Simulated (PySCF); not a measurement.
# C₆H₇ClO₂: a tour of settings

Which settings matter for C₆H₇ClO₂ (`C=C(Cl)[C@@H]1O[C@H](C)C1=O`), and how do bad ones show?

The runs use PySCF 2.14.0, with density-fitted response routines of our own; the level of theory stands in each step. All values are computed, except where a source is named. Atoms count from 0, in the outputs and in this text.

## 1. The molecule as given

16 atoms, charge 0, multiplicity 1; geometry from: GFN2-xTB.

Bonds of the start (Å): C0–C1 1.32, C1–Cl2 1.73, C1–C3 1.50, C3–O4 1.43, O4–C5 1.44, C5–C6 1.52, C5–C7 1.51, C7–O8 1.19, C7–C3 1.53, C0–H9 1.07, C0–H10 1.08, C3–H11 1.10, C5–H12 1.10, C6–H13 1.09, C6–H14 1.09, C6–H15 1.09.

## 2. Shielding tensors: PBE0/pcSseg-1

What the job is given:

```
{"job": {"kind": "nmr", "xc": "PBE0", "basis": "pcSseg-1", "pop": false}, "charge": 0, "multiplicity": 1}
C      1.866460    -1.223460     0.590783
C      1.831084    -0.073131    -0.056740
Cl     2.981021     0.350473    -1.274360
C      0.790653     0.986839     0.149683
O     -0.204408     0.661747     1.122157
C     -1.277318     0.666849     0.162479
C     -1.970232    -0.675637    -0.012191
C     -0.292279     1.041212    -0.925989
O     -0.331596     1.250728    -2.096186
H      2.626497    -1.959962     0.406938
H      1.126278    -1.428132     1.344065
H      1.266126     1.954733     0.349893
H     -2.005048     1.453850     0.392772
H     -1.239762    -1.447519    -0.242588
H     -2.488924    -0.942972     0.904595
H     -2.686149    -0.606674    -0.826721
```

With the program's defaults for keys left out, this is: GIAO PBE0/pcSseg-1 NMR shielding, non-relativistic, gas phase.

Started as:

```
> OMP_NUM_THREADS=1 python probes_run.py task.json out
```

The driver reads the jobs from task.json and runs them one after another.

The program printed:

```text
coarse grid: 14656 points
cycle   1  E = -842.5333568691  dE =  1.573e+00  |g| = 9.610e-01  |ddm| = 3.780e+00
cycle   2  E = -841.9708516993  dE =  5.625e-01  |g| = 1.970e+00  |ddm| = 2.347e+00
cycle   3  E = -842.7057947396  dE = -7.349e-01  |g| = 1.954e-01  |ddm| = 1.746e+00
cycle   4  E = -842.7119595356  dE = -6.165e-03  |g| = 1.074e-01  |ddm| = 2.498e-01
cycle   5  E = -842.7139017282  dE = -1.942e-03  |g| = 2.859e-02  |ddm| = 1.071e-01
cycle   6  E = -842.7140703528  dE = -1.686e-04  |g| = 7.376e-03  |ddm| = 2.991e-02
cycle   7  E = -842.7140803142  dE = -9.961e-06  |g| = 2.783e-03  |ddm| = 7.109e-03
final grid: 139016 points
cycle   8  E = -842.7896241786  dE = -1.098e-05  |g| = 1.660e-02  |ddm| = 3.181e-02
cycle   9  E = -842.7894799482  dE =  1.442e-04  |g| = 3.211e-02  |ddm| = 3.574e-02
cycle  10  E = -842.7896765594  dE = -1.966e-04  |g| = 2.915e-03  |ddm| = 2.437e-02
cycle  11  E = -842.7896781854  dE = -1.626e-06  |g| = 5.790e-04  |ddm| = 2.352e-03
cycle  12  E = -842.7896782363  dE = -5.089e-08  |g| = 1.953e-04  |ddm| = 6.273e-04
cycle  13  E = -842.7896782437  dE = -7.415e-09  |g| = 5.051e-05  |ddm| = 2.139e-04
cycle  14  E = -842.7896782443  dE = -5.512e-10  |g| = 1.827e-05  |ddm| = 6.978e-05
converged SCF energy = -842.7896782443

GIAO shielding tensors (ppm)
atom      isotropic    diamagn.    paramagn.     s11        s22        s33       span
  0 C       68.686     252.007    -183.322    -40.180     81.543    164.694    204.873
  1 C       37.852     257.687    -219.835    -68.700     74.866    107.390    176.090
  2 Cl     723.205    1145.740    -422.535    511.575    679.859    978.182    466.607
  3 C       82.991     252.074    -169.083     41.517     83.481    123.976     82.459
  4 O      278.184     399.827    -121.642    238.295    259.276    336.983     98.688
  5 C       85.726     254.088    -168.362     37.901     84.320    134.956     97.056
  6 C      165.320     247.181     -81.861    147.515    164.808    183.637     36.122
  7 C      -21.256     251.908    -273.164   -109.126    -39.560     84.917    194.043
  8 O     -302.860     398.235    -701.095   -825.179   -398.305    314.903   1140.082
  9 H       25.977      28.656      -2.679     22.931     24.316     30.683      7.752
 10 H       25.457      31.502      -6.045     22.508     24.160     29.703      7.196
 11 H       26.096      29.686      -3.591     22.152     26.370     29.765      7.614
 12 H       26.202      30.147      -3.945     22.882     26.269     29.455      6.573
 13 H       30.223      30.579      -0.356     26.170     30.623     33.877      7.708
 14 H       29.944      28.638       1.306     26.506     27.541     35.784      9.278
 15 H       30.397      28.617       1.781     26.146     27.889     37.157     11.011
```

Run time: 37 s. Hardware: 1 thread of Arm Neoverse V1, shared host; peak memory 0.84 GiB.

Shifts follow as δ = σ(reference) − σ, with reference shieldings (ppm) from runs at the same level and on the same kind of geometry: 1H TMS 31.72, 13C TMS 186.9, 17O H2O 336.1, 35Cl HCl 950. The references are single molecules in the gas phase, so shifts against H2O, NH3, PH3, H3PO4 or CFCl3 are not on the usual liquid scales and can be off by tens of ppm. Atoms listed in one row are averaged.

| atoms | environment | σ (ppm) | δ (ppm) | δ scaled to CDCl3 |
| --- | --- | --- | --- | --- |
| C7 | ketone carbonyl carbon | -21.3 | 208.2 | 201.3 |
| C1 | fully substituted alkene carbon bonded to Cl | 37.9 | 149.1 | 143.6 |
| C0 | terminal =CH2 carbon | 68.7 | 118.2 | 113.5 |
| C3 | sp3 CH bonded to O, α to a carbonyl | 83.0 | 103.9 | 99.5 |
| C5 | sp3 CH bonded to O, α to a carbonyl | 85.7 | 101.2 | 96.9 |
| C6 | methyl carbon | 165.3 | 21.6 | 19.2 |
| H10 | hydrogen on a terminal =CH2 carbon | 25.46 | 6.26 | 6.01 |
| H9 | hydrogen on a terminal =CH2 carbon | 25.98 | 5.74 | 5.52 |
| H11 | hydrogen on an sp3 CH bonded to O, α to a carbonyl | 26.10 | 5.62 | 5.41 |
| H12 | hydrogen on an sp3 CH bonded to O, α to a carbonyl | 26.20 | 5.51 | 5.30 |
| H13, H14, H15 | hydrogen on a methyl carbon | 30.19 | 1.53 | 1.55 |
| Cl2 | chlorine bonded to C | 723 | 227 | – |
| O8 | ketone oxygen | -302.9 | 638.9 | – |
| O4 | ether oxygen | 278.2 | 57.9 | – |

The scaled column applies a straight-line fit of computed shieldings to shifts measured in CDCl3, with any fitted terms for Cl, Br or S neighbours (root-mean-square error 0.16 ppm for H, 1.9 ppm for C).

Ring of atoms C3, O4, C5, C7: NICS(0) 4.9, NICS(1) 0.1, NICS(1)zz 1.2 ppm (means of both faces). The ring holds saturated atoms, so no π current runs round it: these values come from its σ bonds, any local π bonds and neighbouring rings, and say nothing of aromaticity.

The fields below are evaluated on a grid from the run's orbitals.

Frontier orbitals at PBE0/pcSseg-1, with the share of their density that lies nearest to each atom:

| orbital | energy (eV) | lies on |
| --- | --- | --- |
| HOMO | -7.30 | O8 22 %; C0 22 %; C1 12 % |
| LUMO | -1.26 | C7 41 %; O8 27 % |

ELF in a plane through or near 5 of the atoms.

Ten even steps from '0' (0.00) to '9' (1.00):
```
0000000000000000000000000000
0000000000000000000000000000
0000000000000000000000000000
0000000000000000000000000000
0000000000462000000000000000
0000111001896100001220000000
0000232002898421148997000000
0000221001642421479998100000
0000110245723533349995000000
0000001566865767427740000000
0000003787311675455310000000
0000014787410452035675100000
0000014656881010038999500000
0000024569997000049999600000
0000012248999100028999200000
0000000013896000002452000000
0000000000120000000000000000
0000000000000000000000000000
0000000000000000000000000000
0000000000000000000000000000
```
The map spans 11.0 Å across and 9.1 Å up, centred on the molecule. Atoms in the plane (x, y in Å): C3 (-0.7, 0.9), C5 (1.3, 0.4), H10 (-1.3, -1.7), H12 (2.1, 1.0), H14 (2.4, -1.4).

On the surface of density 0.002 e/bohr³ the electrostatic potential runs from -1.35 V near O8 to 1.17 V near H12.

## 3. Excited states and response: BHandHLYP/def2-SVPD

The job, as its differences from that of step 2:

```diff
@@ -1,2 +1,2 @@
-{"job": {"kind": "nmr", "xc": "PBE0", "basis": "pcSseg-1", "pop": false}, "charge": 0, "multiplicity": 1}
+{"job": {"kind": "uv", "xc": "BHandHLYP", "basis": "def2-SVPD", "nstates": 3, "ntriplets": 0, "tda": false, "scf": {"aux": "def2-universal-jkfit"}}, "charge": 0, "multiplicity": 1}
 C      1.866460    -1.223460     0.590783
```

Level: TDDFT BHandHLYP/def2-SVPD, vertical, gas phase, core orbitals frozen in the response.

The program printed:

```text
final grid: 139016 points
cycle   1  E = -842.6146856567  dE =  1.772e+00  |g| = 9.502e-01  |ddm| = 6.553e+00
cycle   2  E = -842.3814440230  dE =  2.332e-01  |g| = 1.497e+00  |ddm| = 3.648e+00
cycle   3  E = -842.8076729407  dE = -4.262e-01  |g| = 1.076e-01  |ddm| = 2.358e+00
cycle   4  E = -842.8090609879  dE = -1.388e-03  |g| = 8.467e-02  |ddm| = 2.494e-01
cycle   5  E = -842.8104089112  dE = -1.348e-03  |g| = 1.268e-02  |ddm| = 1.293e-01
cycle   6  E = -842.8104493808  dE = -4.047e-05  |g| = 4.506e-03  |ddm| = 4.331e-02
cycle   7  E = -842.8104551018  dE = -5.721e-06  |g| = 1.604e-03  |ddm| = 1.139e-02
cycle   8  E = -842.8104558236  dE = -7.218e-07  |g| = 7.026e-04  |ddm| = 5.963e-03
cycle   9  E = -842.8104559460  dE = -1.224e-07  |g| = 1.791e-04  |ddm| = 1.566e-03
cycle  10  E = -842.8104559548  dE = -8.746e-09  |g| = 5.544e-05  |ddm| = 5.996e-04
cycle  11  E = -842.8104559556  dE = -8.113e-10  |g| = 8.381e-06  |ddm| = 1.518e-04
converged SCF energy = -842.8104559556

Static polarisability (au): isotropic 85.804, principal 69.065 90.074 98.272

Singlet excitations
state   eV       nm        f      main configurations
  1   4.3918    282.3   0.00211   H->L 0.45, H-1->L 0.39
  2   6.5087    190.5   0.10246   H->L 0.51, H-1->L 0.37
  3   6.8011    182.3   0.13392   H->L+1 0.72, H->L+3 0.10
```

It took 52 s on 1 thread of Arm Neoverse V1, shared host; peak memory 1 GiB.

The orbitals next to the gap, with their largest atomic shares:

| orbital | eV | atoms |
| --- | --- | --- |
| HOMO−3 | -10.69 | Cl2 71 %, O4 7 %, C1 7 % |
| HOMO−2 | -9.91 | O4 50 %, Cl2 10 %, C5 8 % |
| HOMO−1 | -9.61 | O8 30 %, Cl2 20 %, C3 10 % |
| HOMO | -8.48 | C0 26 %, C1 21 %, Cl2 17 % |
| LUMO | -0.17 | C7 30 %, O8 26 %, C3 8 % |
| LUMO+1 | 0.64 | C1 26 %, C0 23 %, Cl2 10 % |
| LUMO+2 | 1.16 | C0 13 %, Cl2 11 %, C7 11 % |

With each of the 3 states as a Gaussian band of 0.4 eV half-width at 1/e, the curve within the window shown has maxima at 283 nm (ε 85), 186 nm (ε 8,400) L/(mol cm). Beyond the last state computed it falls off for lack of states. The curve at chosen wavelengths:

(nm, ε (L/mol/cm)): (175, 3552), (181, 7160), (187, 8349), (193, 6392), (199, 3442), (205, 1353), (211, 400), (218, 71), (224, 13), (230, 2), (236, 1), (242, 3), (248, 8), (254, 18), (260, 34), (266, 53), (272, 71), (278, 83), (284, 85), (291, 77), (297, 65), (303, 50), (309, 36), (315, 24), (321, 15), (327, 9)

Leading natural transition orbitals of singlet state 3: the hole lies on C0 29 %; Cl2 22 %; C1 19 %; the particle on C1 25 %; Cl2 16 %; C0 12 %.

Leading natural transition orbitals of singlet state 1: the hole lies on O8 54 %; C3, C5, C7 about 11 % each; the particle on C7 49 %; O8 30 %.

Ground-state properties from the same run:

| property | computed |
| --- | --- |
| dipole moment (D) | 2.57 |
| polarisability (Å³) | 12.71 |
| HOMO–LUMO gap (eV) | 8.31 |
| −ε(HOMO) (eV) | 8.48 |

## 4. Ultraviolet spectrum: PW91/def2-SVPD

The job, as its differences from that of step 3:

```diff
@@ -1,4 +1,4 @@
-{"job": {"kind": "uv", "xc": "BHandHLYP", "basis": "def2-SVPD", "nstates": 3, "ntriplets": 0, "tda": false, "scf": {"aux": "def2-universal-jkfit"}}, "charge": 0, "multiplicity": 1}
+{"job": {"kind": "uv", "xc": "PW91", "basis": "def2-SVPD", "nstates": 1, "ntriplets": 2, "tda": true, "scf": {"guess": "1e", "max_cycle": 51}}, "charge": 0, "multiplicity": 1}
 C      1.866460    -1.223460     0.590783
-C      1.831084    -0.073131    -0.056740
+C      1.848772    -0.648296     0.267021
 Cl     2.981021     0.350473    -1.274360
```

With the program's defaults for keys left out, this is: TDA PW91/def2-SVPD, vertical, gas phase, core orbitals frozen in the response.

The program printed:

```text
final grid: 139016 points
cycle   1  E = -623.3527531158  dE =  1.416e+02  |g| = 1.755e+01  |ddm| = 1.814e+03
cycle   2  E = -721.5721410491  dE = -9.822e+01  |g| = 1.289e+01  |ddm| = 1.646e+03
cycle   3  E = -792.1701653851  dE = -7.060e+01  |g| = 1.028e+01  |ddm| = 1.422e+03
cycle   4  E = -775.1870239387  dE =  1.698e+01  |g| = 1.298e+01  |ddm| = 4.084e+02
cycle   5  E = -835.9100262076  dE = -6.072e+01  |g| = 3.544e+00  |ddm| = 1.652e+02
cycle   6  E = -807.1451767875  dE =  2.876e+01  |g| = 8.280e+00  |ddm| = 1.851e+02
cycle   7  E = -838.2312915929  dE = -3.109e+01  |g| = 2.445e+00  |ddm| = 1.713e+02
cycle   8  E = -829.9393428226  dE =  8.292e+00  |g| = 4.751e+00  |ddm| = 5.603e+01
cycle   9  E = -839.9456563705  dE = -1.001e+01  |g| = 1.412e+00  |ddm| = 3.582e+01
cycle  10  E = -837.7222204695  dE =  2.223e+00  |g| = 2.271e+00  |ddm| = 6.557e+01
cycle  11  E = -840.4745648623  dE = -2.752e+00  |g| = 4.360e-01  |ddm| = 3.527e+01
cycle  12  E = -840.5214212253  dE = -4.686e-02  |g| = 2.859e-01  |ddm| = 4.010e+00
cycle  13  E = -840.5348039381  dE = -1.338e-02  |g| = 1.342e-01  |ddm| = 1.555e+00
cycle  14  E = -840.5392793603  dE = -4.475e-03  |g| = 5.723e-02  |ddm| = 2.984e+00
cycle  15  E = -840.5397610874  dE = -4.817e-04  |g| = 3.257e-02  |ddm| = 1.015e+00
cycle  16  E = -840.5398111784  dE = -5.009e-05  |g| = 3.198e-02  |ddm| = 2.417e-01
cycle  17  E = -840.5400175736  dE = -2.064e-04  |g| = 5.332e-03  |ddm| = 2.059e-01
cycle  18  E = -840.5400254505  dE = -7.877e-06  |g| = 1.990e-03  |ddm| = 1.458e-01
cycle  19  E = -840.5400265703  dE = -1.120e-06  |g| = 4.007e-04  |ddm| = 5.582e-02
cycle  20  E = -840.5400266092  dE = -3.887e-08  |g| = 1.393e-04  |ddm| = 1.167e-02
cycle  21  E = -840.5400266139  dE = -4.776e-09  |g| = 5.569e-05  |ddm| = 2.940e-03
cycle  22  E = -840.5400266148  dE = -8.238e-10  |g| = 1.616e-05  |ddm| = 5.545e-04
converged SCF energy = -840.5400266148

Static polarisability (au): isotropic 103.662, principal 73.651 112.478 124.858

Singlet excitations
state   eV       nm        f      main configurations
  1   2.9110    425.9   0.00874   H-1->L 0.67, H->L 0.31

Triplet excitations (Tamm-Dancoff, eV): 2.1669 2.8885
```

It took 84 s on 1 thread of Arm Neoverse V1, shared host; peak memory 0.85 GiB.

A normal end doesn't make this result sound: one atom of the first bond was moved so that the bond is 0.5 times as long. Its HOMO lies at -5.81 eV, against -8.48 eV in step 3 (BHandHLYP/def2-SVPD), a different level, so the two don't compare directly.

[end of part 1 of 2]
